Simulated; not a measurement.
# CoO: magnetic order and moments, part 2 of 2

Aim, for CoO: test the held total moment.

DFT PBE, scalar-relativistic, plane waves, PAW.

## Step 6: Held total moment: 2 μB

The input, input.yaml:

```yaml
crystal:
  lattice:
    - [2.6161540064, 0.0, 0.0]
    - [0.0, 2.6161540064, 0.0]
    - [0.0, 0.0, 2.6161540064]
  atoms:
    - { symbol: Co, position: [0.0, 0.0, 0.0] }
    - { symbol: O, position: [0.5, 0.5, 0.5] }
basis:
  ecutwfc: 420
kpoints:
  mp_grid: { grid: [16, 16, 16] }
hamiltonian:
  xc: pbe
scf:
  occupations: { method: gaussian, width: 0.1 }
  lower_state_search: "off"
output:
  forces: true
  stress: true
  eigenvalues: true
magnetization:
  spin_polarized: true
  initial_magnetization: 2.0
  spin_locking: { lock_magnetization: hard }
```

Run with:

```sh
> dft run input.yaml --threads 1 --pin off --max-ram 2560MiB --backend cpu --events-out ev --progress --plain --runs-dir out
```

The program printed (excerpt; [...] marks lines left out):

```text
[...]
SCF converged after 12 iterations
Stability checked in part: among states of this total moment the steps that led to this state did not find it unstable. No probe was made; neither looks for a lower state of another moment (fixed_total_moment; see scf.lower_state_search)
Magnetization: 2.0000 μB (12.5000 up, 10.5000 down)
Absolute magnetization: 2.0303 μB (∫|ρ↑−ρ↓|, with the PAW one-centre terms)
Spin contamination: 0.0156 ħ² per cell (⟨S²⟩ above its minimum at these occupations)
Per-site moments (μB) at R_I (Å): [(1.7972252391373533, 0.9345830297738702), (0.17962373931367803, 0.9345830297738702)]
Free energy (F): -5691.205930 eV
[...]
E sigma→0 (E₀):  -5691.197431 eV
Entropy (-TS):   -0.016999 eV (-8.500 meV/atom)
Fermi energy:    14.938783 (↑ 14.676722, ↓ 15.200844) eV
[...]
--- Forces (eV/Å), atoms counted from 1 ---
  atom   1  Co    -0.00000000     0.00000000     0.00000000
  atom   2  O      0.00000000    -0.00000000    -0.00000000
[...]
--- Stress (GPa, compression-positive) ---
       -7.690467       0.000000       0.000000
        0.000000      -7.690467       0.000000
        0.000000       0.000000      -7.690467
  P = ⅓ Tr σ = -7.6905 GPa (-76.905 kbar)
--- Band table (eV; the first three rows and the last of 330) ---
  k-point 0 ↑: bands = ["-81.1759", "-44.4159", "-44.4159", "-44.4159", "-5.4178", "11.2706", "11.2706", "12.1031", "12.1031", "12.1031", "13.3478", "13.3478", "13.3478", "15.7773", "30.5701", "30.5701", "34.9157"]
[...]
```

Wall time 6.2 s (1 thread of Arm Neoverse V2, shared host); peak memory 0.34 GiB.

Result: -2845.5987 eV/atom at zero smearing, pressure -7.69 GPa and no gap on the mesh. Site moments in spheres: Co +1.80, O +0.18 μB; cell moment 2.00 μB.

## Step 7: Held total moment: 2.5 μB

input.yaml, as its differences from that of step 6:

```diff
@@ -23,3 +23,3 @@
   spin_polarized: true
-  initial_magnetization: 2.0
+  initial_magnetization: 2.5
   spin_locking: { lock_magnetization: hard }
```

Run with:

```sh
> dft run input.yaml --threads 1 --pin off --max-ram 2560MiB --backend cpu --events-out ev --progress --plain --runs-dir out
```

The program printed (excerpt; [...] marks lines left out):

```text
Warning: output.stress: scf.convergence.dr2_threshold = 1e-7 eV (the SCF's general default) is looser than the 2e-10 eV advised for a printed stress (1e-10 eV for each atom of the cell: 2). What an SCF threshold leaves in a stress goes as its square root, and in the free energy as the [...]
Warning: RAYON_NUM_THREADS=1 ignored (pool sized by the plan → 1); use --threads N
[...]
[... 4 set-up lines as earlier in the session ...]
[...]
Crystal: 2 atoms, lattice volume = 17.906 Å³
Basis set: ecut = 420 eV, 365 PW (Γ), exchange–correlation on 36×36×36 points (8 copies of the dense FFT grid, shifted against one another)
Bands: 17, of which v1, the nominal top of the filled ones, is band 12 counted from 1 (11 counted from 0)
[... 2 set-up lines as earlier in the session ...]
[...]
Magnetization: 2.5000 μB (12.7500 up, 10.2500 down)
Absolute magnetization: 2.5319 μB (∫|ρ↑−ρ↓|, with the PAW one-centre terms)
Spin contamination: 0.0135 ħ² per cell (⟨S²⟩ above its minimum at these occupations)
Per-site moments (μB) at R_I (Å): [(2.1613064928150014, 0.9345830297738702), (0.30761534746466035, 0.9345830297738702)]
Free energy (F): -5691.335640 eV
[...]
E sigma→0 (E₀):  -5691.327238 eV
Entropy (-TS):   -0.016804 eV (-8.402 meV/atom)
Fermi energy:    14.936419 (↑ 14.684576, ↓ 15.188263) eV
[...]
--- Forces (eV/Å), atoms counted from 1 ---
  atom   1  Co    -0.00000000     0.00000000    -0.00000000
  atom   2  O      0.00000000    -0.00000000     0.00000000
[...]
--- Stress (GPa, compression-positive) ---
       -4.262434       0.000000       0.000000
       -0.000000      -4.262434       0.000000
        0.000000       0.000000      -4.262434
  P = ⅓ Tr σ = -4.2624 GPa (-42.624 kbar)
--- Band table (eV; the first three rows and the last of 330) ---
  k-point 0 ↑: bands = ["-81.5503", "-44.7823", "-44.7823", "-44.7823", "-5.3451", "11.0674", "11.0674", "12.1884", "12.1884", "12.1884", "12.9518", "12.9518", "12.9518", "15.7467", "30.5299", "30.5299", "34.8605"]
[...]
```

Run time: 6.6 s. Hardware: 1 thread of Arm Neoverse V2, shared host; peak memory 0.34 GiB.

Result: -2845.6636 eV/atom at zero smearing, pressure -4.26 GPa and no gap on the mesh. Site moments in spheres: Co +2.16, O +0.31 μB; cell moment 2.50 μB.

## Step 8: Held total moment: 3 μB

input.yaml, as its differences from that of step 7:

```diff
@@ -23,3 +23,3 @@
   spin_polarized: true
-  initial_magnetization: 2.5
+  initial_magnetization: 3.0
   spin_locking: { lock_magnetization: hard }
```

Run with:

```sh
> dft run input.yaml --threads 1 --pin off --max-ram 2560MiB --backend cpu --events-out ev --progress --plain --runs-dir out
```

The program printed (excerpt; [...] marks lines left out):

```text
[...]
SCF converged after 12 iterations
Stability checked in part: among states of this total moment the steps that led to this state did not find it unstable. No probe was made; neither looks for a lower state of another moment (fixed_total_moment; see scf.lower_state_search)
Magnetization: 3.0000 μB (13.0000 up, 10.0000 down)
Absolute magnetization: 3.0338 μB (∫|ρ↑−ρ↓|, with the PAW one-centre terms)
Spin contamination: 0.0080 ħ² per cell (⟨S²⟩ above its minimum at these occupations)
Per-site moments (μB) at R_I (Å): [(2.493992124077808, 0.9345830297738702), (0.4679973913777943, 0.9345830297738702)]
Free energy (F): -5691.449587 eV
[...]
E sigma→0 (E₀):  -5691.443361 eV
Entropy (-TS):   -0.012452 eV (-6.226 meV/atom)
Fermi energy:    15.141964 (↑ 15.243079, ↓ 15.141964) eV
[...]
--- Forces (eV/Å), atoms counted from 1 ---
  atom   1  Co    -0.00000000     0.00000000     0.00000000
  atom   2  O      0.00000000    -0.00000000    -0.00000000
[...]
--- Stress (GPa, compression-positive) ---
       -0.046061       0.000000       0.000000
        0.000000      -0.046061       0.000000
        0.000000       0.000000      -0.046061
  P = ⅓ Tr σ = -0.0461 GPa (-0.461 kbar)
--- Band table (eV; the first three rows and the last of 330) ---
  k-point 0 ↑: bands = ["-81.9327", "-45.1566", "-45.1566", "-45.1566", "-5.2698", "10.8427", "10.8427", "12.2771", "12.2771", "12.2771", "12.5606", "12.5606", "12.5606", "15.7168", "30.4830", "30.4830", "34.8089"]
[...]
```

It took 6.6 s on 1 thread of Arm Neoverse V2, shared host; peak memory 0.34 GiB.

This run gives -2845.7217 eV/atom at zero smearing, pressure -0.05 GPa and no gap on the mesh. Site moments in spheres: Co +2.49, O +0.47 μB; cell moment 3.00 μB.

## Step 9: Held total moment set to 3.5 μB

input.yaml, as its differences from that of step 8:

```diff
@@ -23,3 +23,3 @@
   spin_polarized: true
-  initial_magnetization: 3.0
+  initial_magnetization: 3.5
   spin_locking: { lock_magnetization: hard }
```

Run with:

```sh
> dft run input.yaml --threads 1 --pin off --max-ram 2560MiB --backend cpu --events-out ev --progress --plain --runs-dir out
```

The program printed (excerpt; [...] marks lines left out):

```text
[...]
SCF converged after 13 iterations
Stability checked in part: among states of this total moment the steps that led to this state did not find it unstable. No probe was made; neither looks for a lower state of another moment (fixed_total_moment; see scf.lower_state_search)
an eigenvalue changed by more than its tolerance at an iteration that met the thresholds in force, so the SCF went on 1 time: the last check found none over its tolerance
Magnetization: 3.5000 μB (13.2500 up, 9.7500 down)
Absolute magnetization: 3.5000 μB (∫|ρ↑−ρ↓|, with the PAW one-centre terms)
Spin contamination: 0.0071 ħ² per cell (⟨S²⟩ above its minimum at these occupations)
Per-site moments (μB) at R_I (Å): [(2.693896434725299, 0.9345830297738702), (0.6683680479694235, 0.9345830297738702)]
Free energy (F): -5690.419111 eV
[...]
E sigma→0 (E₀):  -5690.412011 eV
Entropy (-TS):   -0.014201 eV (-7.101 meV/atom)
Fermi energy:    17.520826 (↑ 20.281914, ↓ 14.759738) eV
[...]
--- Forces (eV/Å), atoms counted from 1 ---
  atom   1  Co    -0.00000000     0.00000000     0.00000000
  atom   2  O      0.00000000    -0.00000000     0.00000000
[...]
--- Stress (GPa, compression-positive) ---
       16.368546      -0.000000       0.000000
       -0.000000      16.368546       0.000000
        0.000000       0.000000      16.368546
  P = ⅓ Tr σ = 16.3685 GPa (163.685 kbar)
--- Band table (eV; the first three rows and the last of 330) ---
  k-point 0 ↑: bands = ["-82.5793", "-45.7765", "-45.7765", "-45.7765", "-5.3368", "10.3584", "10.3584", "11.9981", "11.9981", "11.9981", "12.2178", "12.2178", "12.2178", "15.4945", "30.2619", "30.2619", "34.6087", "34.6087"]
[...]
```

Run time: 7.9 s. Hardware: 1 thread of Arm Neoverse V2, shared host; peak memory 0.34 GiB.

This run gives -2845.2060 eV/atom at zero smearing, pressure 16.37 GPa and no gap on the mesh. Site moments in spheres: Co +2.69, O +0.67 μB; cell moment 3.50 μB.

## Step 10: Held total moment: 4 μB

input.yaml, as its differences from that of step 9:

```diff
@@ -23,3 +23,3 @@
   spin_polarized: true
-  initial_magnetization: 3.5
+  initial_magnetization: 4.0
   spin_locking: { lock_magnetization: hard }
```

Run with:

```sh
> dft run input.yaml --threads 1 --pin off --max-ram 2560MiB --backend cpu --events-out ev --progress --plain --runs-dir out
```

The program printed (excerpt; [...] marks lines left out):

```text
Warning: output.stress: scf.convergence.dr2_threshold = 1e-7 eV (the SCF's general default) is looser than the 2e-10 eV advised for a printed stress (1e-10 eV for each atom of the cell: 2). What an SCF threshold leaves in a stress goes as its square root, and in the free energy as the [...]
Warning: RAYON_NUM_THREADS=1 ignored (pool sized by the plan → 1); use --threads N
[...]
[... 4 set-up lines as earlier in the session ...]
[...]
Crystal: 2 atoms, lattice volume = 17.906 Å³
Basis set: ecut = 420 eV, 365 PW (Γ), exchange–correlation on 36×36×36 points (8 copies of the dense FFT grid, shifted against one another)
Bands: 18, of which v1, the nominal top of the filled ones, is band 12 counted from 1 (11 counted from 0)
[... 2 set-up lines as earlier in the session ...]
[...]
Magnetization: 4.0000 μB (13.5000 up, 9.5000 down)
Absolute magnetization: 4.0000 μB (∫|ρ↑−ρ↓|, with the PAW one-centre terms)
Spin contamination: 0.0059 ħ² per cell (⟨S²⟩ above its minimum at these occupations)
Per-site moments (μB) at R_I (Å): [(2.9321361891892304, 0.9345830297738702), (0.8177237077396295, 0.9345830297738702)]
Free energy (F): -5688.923823 eV
[...]
E sigma→0 (E₀):  -5688.916037 eV
Entropy (-TS):   -0.015573 eV (-7.787 meV/atom)
Fermi energy:    17.550842 (↑ 20.688367, ↓ 14.413317) eV
[...]
--- Forces (eV/Å), atoms counted from 1 ---
  atom   1  Co    -0.00000000     0.00000000     0.00000000
  atom   2  O      0.00000000    -0.00000000     0.00000000
[...]
--- Stress (GPa, compression-positive) ---
       32.581280       0.000000       0.000000
        0.000000      32.581280      -0.000000
        0.000000      -0.000000      32.581280
  P = ⅓ Tr σ = 32.5813 GPa (325.813 kbar)
--- Band table (eV; the first three rows and the last of 330) ---
  k-point 0 ↑: bands = ["-83.2137", "-46.3849", "-46.3849", "-46.3849", "-5.4302", "9.8836", "9.8836", "11.4450", "11.4450", "11.4450", "12.1213", "12.1213", "12.1213", "15.2798", "30.0580", "30.0580", "34.3957", "34.3957"]
[...]
```

It took 6.5 s on 1 thread of Arm Neoverse V2, shared host; peak memory 0.34 GiB.

Result: -2844.4580 eV/atom at zero smearing, pressure 32.58 GPa and no gap on the mesh. Site moments in spheres: Co +2.93, O +0.82 μB; cell moment 4.00 μB.

## Step 11: The sweep of the held total moment side by side

The total moment of the cell is held at each value, at fixed atoms.

| held moment (μB/cell) | energy above the lowest (meV/atom) | pressure (GPa) |
| --- | --- | --- |
| 0.00 | 298 | -13.9 |
| 0.50 | 275 | -13.0 |
| 1.00 | 234 | -12.1 |
| 1.50 | 185 | -10.4 |
| 2.00 | 123 | -7.7 |
| 2.50 | 58.1 | -4.3 |
| 3.00 | 0.00 | 0.0 |
| 3.50 | 516 | 16.4 |
| 4.00 | 1264 | 32.6 |

## Step 12: Results

This closing draws on all 2 parts.

| quantity | value |
| --- | --- |
| held moment of lowest energy | 3.00 μB/cell |

**Reading.** The energy is lowest at 3.00 μB per cell on this grid, 298 meV/atom under the state without net moment. The pressure climbs by 46.5 GPa from the first to the last point: a larger moment wants a larger cell. With one magnetic atom in the cell only ferromagnetic order fits, and no U was applied, so an antiferromagnetic state was not tested. Without a U such compounds often come out metallic though many are antiferromagnetic insulators.
